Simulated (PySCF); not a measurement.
# CoH₆S₆ (-2): ligand-field states, part 2 of 2

PySCF 2.14.0. Atoms count from 0. The steps go on from the part before.

### Step 5. Ligand-field states: state-averaged CASSCF (axial bond length × 1.05) in water

What the job is given:

```
{"job": {"kind": "lf", "basis": {"metal": "x2c-TZVPall", "ligand": "x2c-SVPall"}, "nevpt": true, "solvent": "water", "reuse": true}, "charge": -2, "metal": "Co", "open_shell": "d5"}
Co     0.000000     0.000000     0.000000
S      0.000000     0.000000     2.383500
H      1.320000     0.000000     2.633500
S      0.000000     0.000000    -2.383500
H     -1.320000     0.000000    -2.633500
S      2.270000     0.000000     0.000000
H      2.520000     1.320000     0.000000
S     -2.270000     0.000000     0.000000
H     -2.520000    -1.320000     0.000000
S      0.000000     2.270000     0.000000
H      0.000000     2.520000     1.320000
S     -0.000000    -2.270000     0.000000
H     -0.000000    -2.520000    -1.320000
```

With the program's defaults for keys left out, this is: state-averaged CASSCF of the metal d shell, SC-NEVPT2 on the averaged canonical orbitals, state-interaction spin-orbit coupling.

What it wrote:

```text
basis functions 186, electrons 131, active (5e, 5o)
start from the orbitals of the previous structure
stage 1: DIIS on the effective Fock matrix, level shift 0.30
cycle   1  E = -3781.7463949387  dE = -3.782e+03  max|g| = 6.174e+00
cycle   2  E = -3785.1736959941  dE = -3.427e+00  max|g| = 3.890e-01
cycle   3  E = -3785.8469230241  dE = -6.732e-01  max|g| = 5.037e-01
cycle   4  E = -3785.1706493867  dE =  6.763e-01  max|g| = 5.250e-01
cycle   5  E = -3783.7070418836  dE =  1.464e+00  max|g| = 1.283e+00
cycle   6  E = -3782.1836306509  dE =  1.523e+00  max|g| = 1.794e+00
cycle   7  E = -3782.0125060664  dE =  1.711e-01  max|g| = 1.812e+00
cycle   8  E = -3782.1648603216  dE = -1.524e-01  max|g| = 1.777e+00
cycle   9  E = -3782.2241563964  dE = -5.930e-02  max|g| = 1.769e+00
cycle  10  E = -3782.2297243525  dE = -5.568e-03  max|g| = 1.773e+00
...
cycle  32  E = -3786.1058863452  dE = -1.951e-05  max|g| = 1.260e-03
cycle  33  E = -3786.1058919364  dE = -5.591e-06  max|g| = 8.213e-04
cycle  34  E = -3786.1058930666  dE = -1.130e-06  max|g| = 3.358e-04
cycle  35  E = -3786.1058934667  dE = -4.001e-07  max|g| = 3.102e-04
cycle  36  E = -3786.1058936119  dE = -1.452e-07  max|g| = 1.828e-04
cycle  37  E = -3786.1058936547  dE = -4.277e-08  max|g| = 8.039e-05
cycle  38  E = -3786.1058936658  dE = -1.115e-08  max|g| = 6.352e-05
cycle  39  E = -3786.1058936678  dE = -1.975e-09  max|g| = 3.160e-05
cycle  40  E = -3786.1058936687  dE = -9.245e-10  max|g| = 2.594e-05
cycle  41  E = -3786.1058936695  dE = -7.699e-10  max|g| = 1.511e-05
cycle  42  E = -3786.1058936696  dE = -1.628e-10  max|g| = 6.739e-06
converged average energy = -3786.1058936696

 mult deg   label        CASSCF/cm-1   NEVPT2/cm-1
   2   1   2Ag                 0.0           0.0
   2   1   2Ag            -98789.5       19168.3
   2   1   2Ag            -99295.8       21589.8
   4   1   4Ag           -128327.2       56174.3
   4   1   4Ag           -132837.1       59829.6
   2   1   2Ag           -115576.8       60045.4
   2   1   2Ag           -101475.0       60405.8
   4   1   4Ag           -124161.5       60952.8
   4   1   4Ag           -130931.4       62863.7
   2   1   2Ag           -120256.7       63328.4
   4   1   4Ag           -123517.6       67804.3
   2   1   2Ag           -124966.6       68048.0
   2   1   2Ag           -113889.7       68121.3
   2   1   2Ag           -122643.3       70529.4
   4   1   4Ag           -125167.3       71369.4
   2   1   2Ag           -116253.1       72603.6
   2   1   2Ag           -113704.1       72613.3
   2   1   2Ag           -115153.8       76644.5
   2   1   2Ag           -117675.1       79201.6
   2   1   2Ag           -117725.4       80623.1
   2   1   2Ag           -113336.8       81002.2
   2   1   2Ag           -104316.1       84932.6
   2   1   2Ag           -111304.5       89159.8
   2   1   2Ag           -110541.4       89350.2
   6   1   6Ag           -143156.0       90007.2
   2   1   2Ag           -109075.2       91365.6
   2   1   2Ag           -110312.4       92596.4
   4   1   4Ag           -125415.7       97338.6
   4   1   4Ag           -126162.0       99335.9
   4   1   4Ag           -126803.8      100627.8
   2   1   2Ag           -107517.4      102228.7
   2   1   2Ag           -109025.5      102587.1
   2   1   2Ag           -106063.3      102832.6
   2   1   2Ag           -118053.6      103239.3
   2   1   2Ag            -99529.7      104396.1
   2   1   2Ag            -35018.5      108398.7
   4   1   4Ag           -115388.2      109358.6
   2   1   2Ag           -109266.7      109767.7
   2   1   2Ag           -104705.7      109973.7
   2   1   2Ag            -82504.7      110301.3
   2   1   2Ag            -78867.9      111168.4
   2   1   2Ag           -104139.8      111877.3
   2   1   2Ag           -103492.1      112493.1
   4   1   4Ag           -114403.6      112680.0
   4   1   4Ag           -113951.4      112716.0
   2   1   2Ag           -103986.1      112978.4
   4   1   4Ag           -113860.5      113299.1
   4   1   4Ag           -114055.1      113410.3
   4   1   4Ag           -114671.9      113528.2
   2   1   2Ag            -31677.9      114275.0
   2   1   2Ag           -108187.3      115113.6
   2   1   2Ag           -104945.7      115299.4
   2   1   2Ag           -108340.6      115722.8
   2   1   2Ag           -100563.6      116446.7
   2   1   2Ag           -105436.0      116483.5
   2   1   2Ag           -100040.9      116700.0
   2   1   2Ag           -102896.0      116929.3
   2   1   2Ag            -66506.2      117750.3
   2   1   2Ag           -103105.3      118623.8
   4   1   4Ag            -77917.9      118995.7

spin-orbit levels / cm-1
      0.00  x2  2Ag 1.00
  19160.31  x2  2Ag 1.00
  21587.20  x2  2Ag 1.00
  56151.26  x2  4Ag 1.00
  56160.44  x2  4Ag 1.00
  59678.17  x2  4Ag 0.80 2Ag 0.10 2Ag 0.09
  59803.59  x2  4Ag 0.98
  60058.90  x2  2Ag 0.88 4Ag 0.08 2Ag 0.03
  60462.73  x2  2Ag 0.87 4Ag 0.11
  60934.37  x2  4Ag 0.99
  60957.48  x2  4Ag 0.98
  62860.91  x2  4Ag 0.98
  62878.19  x2  4Ag 0.98
  63320.88  x2  2Ag 0.98
  67790.88  x2  4Ag 0.98
  67799.00  x2  4Ag 0.99
  68014.02  x2  2Ag 0.86 2Ag 0.12
  68148.23  x2  2Ag 0.86 2Ag 0.12
  70533.86  x2  2Ag 0.99
  71329.27  x2  4Ag 0.97
  71363.73  x2  4Ag 0.99
  72597.36  x2  2Ag 0.78 2Ag 0.20
  72677.46  x2  2Ag 0.77 2Ag 0.21
  76650.69  x2  2Ag 1.00
  79203.36  x2  2Ag 1.00
  80628.50  x2  2Ag 0.99
  81001.92  x2  2Ag 0.99
  84949.76  x2  2Ag 1.00
  89158.09  x2  2Ag 0.98
  89348.17  x2  2Ag 0.98
```

It took 33 s on 1 thread of Arm Neoverse V1, shared host; peak memory 0.53 GiB.

Warnings kept with the result: an active orbital is not mainly the metal shell.

An active orbital is only 49 % metal, under the run's own bar for a metal shell, so levels, ζ, ground spin and magnetism of this run may not be those of the metal's shell and are not read here.

### Step 6. Ligand-field states: state-averaged CASSCF (axial bond length × 1.1) in water

The job, as its differences from that of step 5:

```diff
@@ -2,6 +2,6 @@
 Co     0.000000     0.000000     0.000000
-S      0.000000     0.000000     2.383500
-H      1.320000     0.000000     2.633500
-S      0.000000     0.000000    -2.383500
-H     -1.320000     0.000000    -2.633500
+S      0.000000     0.000000     2.497000
+H      1.320000     0.000000     2.747000
+S      0.000000     0.000000    -2.497000
+H     -1.320000     0.000000    -2.747000
 S      2.270000     0.000000     0.000000
```

Level: state-averaged CASSCF of the metal d shell, SC-NEVPT2 on the averaged canonical orbitals, state-interaction spin-orbit coupling.

What it wrote:

```text
basis functions 186, electrons 131, active (5e, 5o)
start from the orbitals of the previous structure
stage 1: DIIS on the effective Fock matrix, level shift 0.30
cycle   1  E = -3785.0556440692  dE = -3.785e+03  max|g| = 2.463e+00
cycle   2  E = -3785.4717277462  dE = -4.161e-01  max|g| = 2.544e-01
cycle   3  E = -3785.5293686409  dE = -5.764e-02  max|g| = 2.226e-01
cycle   4  E = -3785.4757662550  dE =  5.360e-02  max|g| = 1.921e-01
cycle   5  E = -3785.0162195231  dE =  4.595e-01  max|g| = 6.758e-01
cycle   6  E = -3784.6532983619  dE =  3.629e-01  max|g| = 8.916e-01
cycle   7  E = -3783.1354047449  dE =  1.518e+00  max|g| = 1.423e+00
cycle   8  E = -3782.6992911762  dE =  4.361e-01  max|g| = 1.600e+00
cycle   9  E = -3782.9218640816  dE = -2.226e-01  max|g| = 1.570e+00
cycle  10  E = -3783.0750663371  dE = -1.532e-01  max|g| = 1.542e+00
...
cycle  34  E = -3786.1122049310  dE = -1.619e-06  max|g| = 3.513e-04
cycle  35  E = -3786.1122056349  dE = -7.039e-07  max|g| = 2.502e-04
cycle  36  E = -3786.1122059180  dE = -2.831e-07  max|g| = 1.095e-04
cycle  37  E = -3786.1122060702  dE = -1.522e-07  max|g| = 1.650e-04
cycle  38  E = -3786.1122061300  dE = -5.985e-08  max|g| = 1.043e-04
cycle  39  E = -3786.1122061513  dE = -2.130e-08  max|g| = 8.582e-05
cycle  40  E = -3786.1122061549  dE = -3.581e-09  max|g| = 7.782e-05
cycle  41  E = -3786.1122061673  dE = -1.241e-08  max|g| = 4.014e-05
cycle  42  E = -3786.1122061704  dE = -3.025e-09  max|g| = 1.903e-05
cycle  43  E = -3786.1122061714  dE = -1.082e-09  max|g| = 1.464e-05
cycle  44  E = -3786.1122061720  dE = -5.093e-10  max|g| = 7.654e-06
converged average energy = -3786.1122061720

 mult deg   label        CASSCF/cm-1   NEVPT2/cm-1
   2   1   2Ag                 0.0           0.0
   2   1   2Ag             -1704.2       22244.0
   4   1   4Ag            -27249.2       44665.1
   4   1   4Ag            -40488.2       44671.7
   2   1   2Ag             -5601.2       44768.7
   4   1   4Ag            -33949.3       44951.7
   4   1   4Ag            -38010.2       50628.5
   2   1   2Ag            -32955.9       52663.5
   4   1   4Ag            -29515.4       53737.8
   4   1   4Ag            -27481.2       56463.2
   2   1   2Ag            -29537.0       57003.2
   2   1   2Ag            -18359.3       59016.7
   2   1   2Ag             57040.4       60576.8
   2   1   2Ag            -20042.7       60788.2
   2   1   2Ag            -25623.2       61717.5
   2   1   2Ag            -25190.0       61959.6
   2   1   2Ag            -20597.6       62992.1
   2   1   2Ag            -22305.5       67411.0
   2   1   2Ag            -25178.5       67619.1
   2   1   2Ag             -5905.7       67949.6
   2   1   2Ag            -20230.3       69972.5
   2   1   2Ag            -17982.1       70410.5
   6   1   6Ag            -50661.7       74769.0
   2   1   2Ag            -26402.1       75571.8
   4   1   4Ag            -36098.3       79620.7
   2   1   2Ag            -11802.6       80308.2
   2   1   2Ag            -19730.2       81501.5
   4   1   4Ag            -33357.3       82020.3
   2   1   2Ag            -14673.8       83194.8
   4   1   4Ag            -34798.4       83451.9
   2   1   2Ag            -15523.3       84508.0
   2   1   2Ag            -12361.8       84731.8
   2   1   2Ag            -10351.0       86126.6
   2   1   2Ag            -16270.3       87872.6
   2   1   2Ag             62244.0       88878.6
   2   1   2Ag            -12179.1       89161.7
   2   1   2Ag              4967.0       90582.6
   2   1   2Ag            -10744.1       90628.7
   2   1   2Ag             24269.4       91980.1
   2   1   2Ag             10327.0       92015.4
   2   1   2Ag            -13498.8       92678.8
   2   1   2Ag            -10298.6       92817.6
   2   1   2Ag            -15073.8       92932.8
   4   1   4Ag            -21070.6       93658.1
   2   1   2Ag            -11648.8       93684.2
   2   1   2Ag            -17165.2       94011.9
   2   1   2Ag             17359.1       94449.4
   2   1   2Ag            -11169.1       94604.3
   4   1   4Ag            -19889.5       94785.3
   2   1   2Ag            -16989.3       95424.5
   4   1   4Ag            -21942.0       96432.6
   2   1   2Ag              9034.5       96556.7
   4   1   4Ag            -21755.1       96750.8
   4   1   4Ag            -21321.2       96970.3
   2   1   2Ag            -10859.3       97858.3
   2   1   2Ag            -14473.8       97982.7
   4   1   4Ag            -22691.1       98397.6
   2   1   2Ag            -17499.5       99082.1
   4   1   4Ag             12287.5       99537.4
   2   1   2Ag             34341.8       99982.0

spin-orbit levels / cm-1
      0.00  x2  2Ag 1.00
  22238.54  x2  2Ag 1.00
  44451.09  x2  4Ag 0.49 2Ag 0.35 4Ag 0.14
  44536.76  x2  4Ag 0.72 4Ag 0.20 4Ag 0.06
  44648.55  x2  4Ag 0.90 4Ag 0.06 4Ag 0.04
  44672.03  x2  4Ag 0.78 4Ag 0.18 4Ag 0.04
  44878.24  x2  2Ag 0.40 4Ag 0.33 4Ag 0.19
  44985.39  x2  4Ag 0.74 4Ag 0.14 2Ag 0.09
  45087.83  x2  4Ag 0.64 4Ag 0.22 2Ag 0.13
  50618.96  x2  4Ag 1.00
  50629.46  x2  4Ag 1.00
  52650.22  x2  2Ag 0.99
  53720.15  x2  4Ag 1.00
  53737.30  x2  4Ag 1.00
  56459.28  x2  4Ag 0.99
  56465.36  x2  4Ag 1.00
  56990.11  x2  2Ag 0.99
  59015.72  x2  2Ag 0.99
  60562.91  x2  2Ag 0.97
  60801.06  x2  2Ag 0.97
  61688.62  x2  2Ag 0.91 2Ag 0.09
  62002.08  x2  2Ag 0.91 2Ag 0.08
  62999.71  x2  2Ag 0.99
  67402.32  x2  2Ag 0.98
  67599.77  x2  2Ag 0.92 2Ag 0.07
  67983.85  x2  2Ag 0.91 2Ag 0.07
  69968.48  x2  2Ag 0.98
  70418.79  x2  2Ag 0.98
  74769.61  x2  6Ag 1.00
  74771.06  x2  6Ag 1.00
```

Wall time 34 s (1 thread of Arm Neoverse V1, shared host); peak memory 0.63 GiB.

Warnings kept with the result: an active orbital is not mainly the metal shell.

An active orbital is only 47 % metal, under the run's own bar for a metal shell, so levels, ζ, ground spin and magnetism of this run may not be those of the metal's shell and are not read here.

### Step 7. Ligand-field states: state-averaged CASSCF (axial bond length × 1.2) in water

The job, as its differences from that of step 6:

```diff
@@ -2,6 +2,6 @@
 Co     0.000000     0.000000     0.000000
-S      0.000000     0.000000     2.497000
-H      1.320000     0.000000     2.747000
-S      0.000000     0.000000    -2.497000
-H     -1.320000     0.000000    -2.747000
+S      0.000000     0.000000     2.724000
+H      1.320000     0.000000     2.974000
+S      0.000000     0.000000    -2.724000
+H     -1.320000     0.000000    -2.974000
 S      2.270000     0.000000     0.000000
```

Method: state-averaged CASSCF of the metal d shell, SC-NEVPT2 on the averaged canonical orbitals, state-interaction spin-orbit coupling.

What it wrote:

```text
basis functions 186, electrons 131, active (5e, 5o)
start from the orbitals of the previous structure
stage 1: DIIS on the effective Fock matrix, level shift 0.30
cycle   1  E = -3784.1874287955  dE = -3.784e+03  max|g| = 3.574e+00
cycle   2  E = -3785.3929782976  dE = -1.206e+00  max|g| = 2.709e-01
cycle   3  E = -3785.7073071452  dE = -3.143e-01  max|g| = 3.218e-01
cycle   4  E = -3785.8909945298  dE = -1.837e-01  max|g| = 1.163e-01
cycle   5  E = -3785.9847737145  dE = -9.378e-02  max|g| = 9.159e-02
cycle   6  E = -3786.0210716136  dE = -3.630e-02  max|g| = 1.086e-01
cycle   7  E = -3786.0304325461  dE = -9.361e-03  max|g| = 5.596e-02
cycle   8  E = -3786.0371491520  dE = -6.717e-03  max|g| = 6.236e-02
cycle   9  E = -3786.0351543687  dE =  1.995e-03  max|g| = 6.004e-02
cycle  10  E = -3786.0332609936  dE =  1.893e-03  max|g| = 5.471e-02
...
cycle  33  E = -3786.1091730426  dE = -6.262e-06  max|g| = 5.097e-04
cycle  34  E = -3786.1091764036  dE = -3.361e-06  max|g| = 4.934e-04
cycle  35  E = -3786.1091777722  dE = -1.369e-06  max|g| = 2.944e-04
cycle  36  E = -3786.1091782357  dE = -4.634e-07  max|g| = 1.457e-04
cycle  37  E = -3786.1091784162  dE = -1.805e-07  max|g| = 1.855e-04
cycle  38  E = -3786.1091785312  dE = -1.150e-07  max|g| = 1.068e-04
cycle  39  E = -3786.1091785937  dE = -6.250e-08  max|g| = 6.599e-05
cycle  40  E = -3786.1091786194  dE = -2.574e-08  max|g| = 5.069e-05
cycle  41  E = -3786.1091786295  dE = -1.003e-08  max|g| = 2.673e-05
cycle  42  E = -3786.1091786333  dE = -3.791e-09  max|g| = 1.524e-05
cycle  43  E = -3786.1091786351  dE = -1.861e-09  max|g| = 9.961e-06
converged average energy = -3786.1091786351

 mult deg   label        CASSCF/cm-1   NEVPT2/cm-1
   2   1   2Ag                 0.0           0.0
   2   1   2Ag            -41025.1      444303.6
   4   1   4Ag            -89269.2      462050.6
   4   1   4Ag            -74237.4      469391.5
   2   1   2Ag            -65704.6      470784.0
   2   1   2Ag            -81569.0      471771.0
   4   1   4Ag            -97450.7      471928.2
   2   1   2Ag            -44978.5      473795.4
   2   1   2Ag            -90672.4      474622.1
   2   1   2Ag            -49784.6      474740.5
   4   1   4Ag            -94213.3      475469.2
   4   1   4Ag            -41262.0      478421.4
   2   1   2Ag            -86410.0      482011.1
   2   1   2Ag            -65768.0      483587.0
   4   1   4Ag            -45834.3      483599.0
   2   1   2Ag            -82436.8      484211.2
   4   1   4Ag            -74991.7      485094.3
   2   1   2Ag            -79043.5      493094.9
   4   1   4Ag            -96924.0      493439.2
   2   1   2Ag            -82228.6      494327.8
   2   1   2Ag            -60384.0      495870.7
   6   1   6Ag           -107266.3      497027.8
   2   1   2Ag            -70425.9      499441.7
   2   1   2Ag            -24697.0      499988.9
   4   1   4Ag            -80064.1      500229.4
   2   1   2Ag            -62084.4      500300.3
   2   1   2Ag              5946.7      500498.7
   4   1   4Ag            -76959.3      500535.8
   2   1   2Ag            -57356.1      500763.5
   2   1   2Ag            -76239.8      501325.0
   2   1   2Ag            -77982.9      501515.4
   2   1   2Ag            -34384.5      501782.3
   2   1   2Ag            -76830.1      502171.8
   2   1   2Ag            -62440.1      503670.3
   4   1   4Ag            -90941.4      504328.6
   4   1   4Ag            -92697.0      504348.0
   4   1   4Ag            -50602.0      505490.9
   2   1   2Ag            -42966.5      506477.8
   2   1   2Ag            -43192.5      507472.1
   2   1   2Ag            -63500.7      508138.4
   2   1   2Ag            -46148.8      508434.3
   2   1   2Ag            -84157.1      508999.5
   2   1   2Ag            -21755.1      509054.8
   2   1   2Ag            -24281.5      509667.6
   2   1   2Ag            -31979.0      509898.6
   4   1   4Ag            -79625.1      510830.4
   2   1   2Ag            -71062.6      511840.2
   2   1   2Ag            -75155.5      512089.7
   2   1   2Ag            -47030.3      512951.5
   2   1   2Ag            -80029.4      513431.9
   2   1   2Ag            -67683.3      513521.1
   2   1   2Ag            -69865.6      513672.2
   2   1   2Ag            -68592.6      514108.2
   2   1   2Ag            -59581.4      514385.8
   2   1   2Ag            -74447.5      514450.2
   4   1   4Ag            -79690.3      514542.3
   4   1   4Ag            -72639.0      514590.7
   4   1   4Ag            -79435.7      514923.0
   2   1   2Ag            -71560.5      516436.6
   2   1   2Ag            -32162.2      516761.2

spin-orbit levels / cm-1
      0.00  x2  2Ag 1.00
 444291.93  x2  2Ag 1.00
 462026.22  x2  4Ag 1.00
 462034.39  x2  4Ag 1.00
 469355.24  x2  4Ag 1.00
 469376.25  x2  4Ag 1.00
 470759.71  x2  2Ag 0.99
 471686.06  x2  2Ag 0.77 4Ag 0.22
 471901.53  x2  4Ag 0.98
 471961.87  x2  4Ag 0.79 2Ag 0.21
 473752.47  x2  2Ag 0.97
 474587.45  x2  2Ag 0.91 2Ag 0.07
 474756.95  x2  2Ag 0.91 2Ag 0.07
 475472.62  x2  4Ag 0.99
 475500.14  x2  4Ag 0.97
 478395.02  x2  4Ag 1.00
 478406.36  x2  4Ag 1.00
 481996.41  x2  2Ag 0.99
 483556.09  x2  2Ag 0.55 4Ag 0.45
 483595.88  x2  4Ag 0.99
 483606.69  x2  4Ag 0.56 2Ag 0.44
 484212.81  x2  2Ag 0.99
 485079.38  x2  4Ag 1.00
 485092.55  x2  4Ag 1.00
 493065.74  x2  2Ag 0.95 4Ag 0.05
 493422.96  x2  4Ag 0.99
 493449.89  x2  4Ag 0.95 2Ag 0.04
 494324.76  x2  2Ag 0.99
 495835.93  x2  2Ag 0.99
 496993.66  x2  6Ag 0.99
```

Wall time 34 s (1 thread of Arm Neoverse V1, shared host); peak memory 0.53 GiB.

Warnings kept with the result: an active orbital is not mainly the metal shell.

An active orbital is only 43 % metal, under the run's own bar for a metal shell, so levels, ζ, ground spin and magnetism of this run may not be those of the metal's shell and are not read here.

### Step 8. Outcome

This closing draws on all 2 parts.

| quantity | value |
| --- | --- |
| ligand-field states | no level gives a usable value |

**Reading.** Steps 2, 3, 4, 5, 6, 7 are set aside: its active space failed the test for the metal's shell.
